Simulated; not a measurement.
# BaMnO2: the cost of one run

Program: an electronic-structure code. Level of theory: DFT PBE, scalar-relativistic, plane waves, PAW. These are calculated values, not measurements.

3 further runs of the same task are left out: 1 that didn't finish, 2 set aside as unsound or not needed.

## Step 1: The starting structure

It takes space group P4/mmm (No. 123, tetragonal). The conventional cell has a = 3.822 Å, b = 3.822 Å, c = 5.399 Å, α = 90.00°, β = 90.00°, γ = 90.00°. Ba (site symmetry 4/mmm) has 6 O at 2.70 Å as nearest neighbours. Sr (site symmetry 4/mmm) is surrounded by 6 O at 2.70 Å. O (site symmetry 4/mmm) is surrounded by 2 Ba at 2.70 Å and 4 Sr at 2.70 Å. Around O (site symmetry 4/mmm) lie 2 Sr at 2.70 Å and 4 Ba at 2.70 Å.

As a file:

```cif
data_structure
_symmetry_space_group_name_H-M 'P 1'
_symmetry_Int_Tables_number 1
_cell_length_a 3.8225
_cell_length_b 3.8225
_cell_length_c 5.3987
_cell_angle_alpha 90.000
_cell_angle_beta 90.000
_cell_angle_gamma 90.000
_cell_volume 78.88
loop_
_atom_site_label
_atom_site_type_symbol
_atom_site_fract_x
_atom_site_fract_y
_atom_site_fract_z
_atom_site_occupancy
Ba1 Ba 0.50000 0.50000 0.50000 1
Sr1 Sr 0.00000 0.00000 0.00000 1
O1 O 0.50000 0.50000 0.00000 1
O2 O 0.00000 0.00000 0.50000 1
```

It goes back to an entry of the Materials Project, which need not be the stable form.

It is the result of an earlier relaxation at this level (volume 19.72 Å³/atom; gap on the mesh: 2.29 eV).

## Step 2: Swap Sr → Mn

BaMnO2 starts from the relaxed positions of BaSrO2, with all lengths scaled by 0.930, a guess from tabulated radii. Atoms that may carry a moment start with parallel spins.

## Step 3: A first look at the start (BaMnO2)

input.yaml reads:

```yaml
crystal:
  lattice:
    - [3.5533319233, 0.0, 0.0]
    - [0.0, 3.5533319233, 0.0]
    - [0.0, 0.0, 5.0185473021]
  atoms:
    - { symbol: Ba, position: [0.5, 0.5, 0.5] }
    - { symbol: Mn, position: [0.0, 0.0, 0.0], spin: 4.0 }
    - { symbol: O, position: [0.5, 0.5, 0.0] }
    - { symbol: O, position: [0.0, 0.0, 0.5] }
basis:
  ecutwfc: 420
kpoints:
  mp_grid: { grid: [6, 6, 4] }
hamiltonian:
  xc: pbe
scf:
  occupations: { method: gaussian, width: 0.1 }
  lower_state_search: "off"
output:
  forces: true
  stress: true
  eigenvalues: true
  populations: true
magnetization:
  spin_polarized: true
```

On the command line:

```bash
dft run input.yaml --threads 1 --pin off --max-ram 2560MiB --backend cpu --events-out ev --progress --plain --runs-dir out
```

Q: Estimate wall time and peak memory on 1 thread of Arm Neoverse V1, shared host.

About 10 s, with a peak of 0.37 GiB.
